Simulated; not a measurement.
# A two-dimensional sheet of ZnSe of the honeycomb type: buckling against lattice constant

Program: an electronic-structure code. Level of theory: DFT PBE+D3(BJ), scalar-relativistic, plane waves, PAW. These are calculated values, not measurements.

**1. The structure to begin with**

The structure is trigonal, space group P3m1 (No. 156). Conventional cell: a = 4.107 Å, b = 4.107 Å, c = 28.000 Å, α = 90.00°, β = 90.00°, γ = 120.00°. Around Zn (site symmetry 3m) lie 3 Se at 2.42 Å. Around Se (site symmetry 3m) lie 3 Zn at 2.42 Å.

Structure file:

```cif
data_structure
_symmetry_space_group_name_H-M 'P 1'
_symmetry_Int_Tables_number 1
_cell_length_a 4.1069
_cell_length_b 4.1069
_cell_length_c 28.0000
_cell_angle_alpha 90.000
_cell_angle_beta 90.000
_cell_angle_gamma 120.000
_cell_volume 408.99
loop_
_atom_site_label
_atom_site_type_symbol
_atom_site_fract_x
_atom_site_fract_y
_atom_site_fract_z
_atom_site_occupancy
Zn1 Zn 0.33333 0.66667 0.50864 1
Se1 Se 0.66667 0.33333 0.49136 1
```

**4. The grid**

Atoms count from 1 in the order of the input.

The lattice constant and the buckling of a sheet are varied, nothing relaxed.

- lattice constant a of the sheet (both vectors scaled alike): 8 values from 3.811 to 4.268 Å
- buckling: height of Zn1 above Se2: 8 values from 0.000 to 1.000 Å

Nothing else is relaxed. Points are written as (first, second).

(The set-up runs are not shown.)

**5. Grid point (4.072 Å, 0.286 Å)**

The sheet is isolated along c: the input cuts the Coulomb interaction between periodic copies.

Contents of input.yaml:

```yaml
crystal:
  lattice:
    - [4.072, 0.0, 0.0]
    - [-2.036, 3.5264554442, 0.0]
    - [0.0, 0.0, 28.0]
  atoms:
    - { symbol: Zn, position: [0.3333333333, 0.6666666667, 0.5051071429] }
    - { symbol: Se, position: [0.6666666667, 0.3333333333, 0.4948928571] }
  periodic: [true, true, false]
basis:
  ecutwfc: 420
kpoints:
  mp_grid: { grid: [9, 9, 1] }
hamiltonian:
  xc: pbe
  dispersion: d3bj
scf:
  occupations: { method: gaussian, width: 0.02 }
output:
  forces: true
  stress: true
  eigenvalues: true
```

Started as:

```sh
> dft run input.yaml --threads 1 --pin off --max-ram 3072MiB --backend cpu --events-out ev --progress --plain --runs-dir out
```

Q: Estimate wall time and peak memory on 1 thread of Arm Neoverse V1, shared host.

About 9.4 s, with a peak of 0.48 GiB.
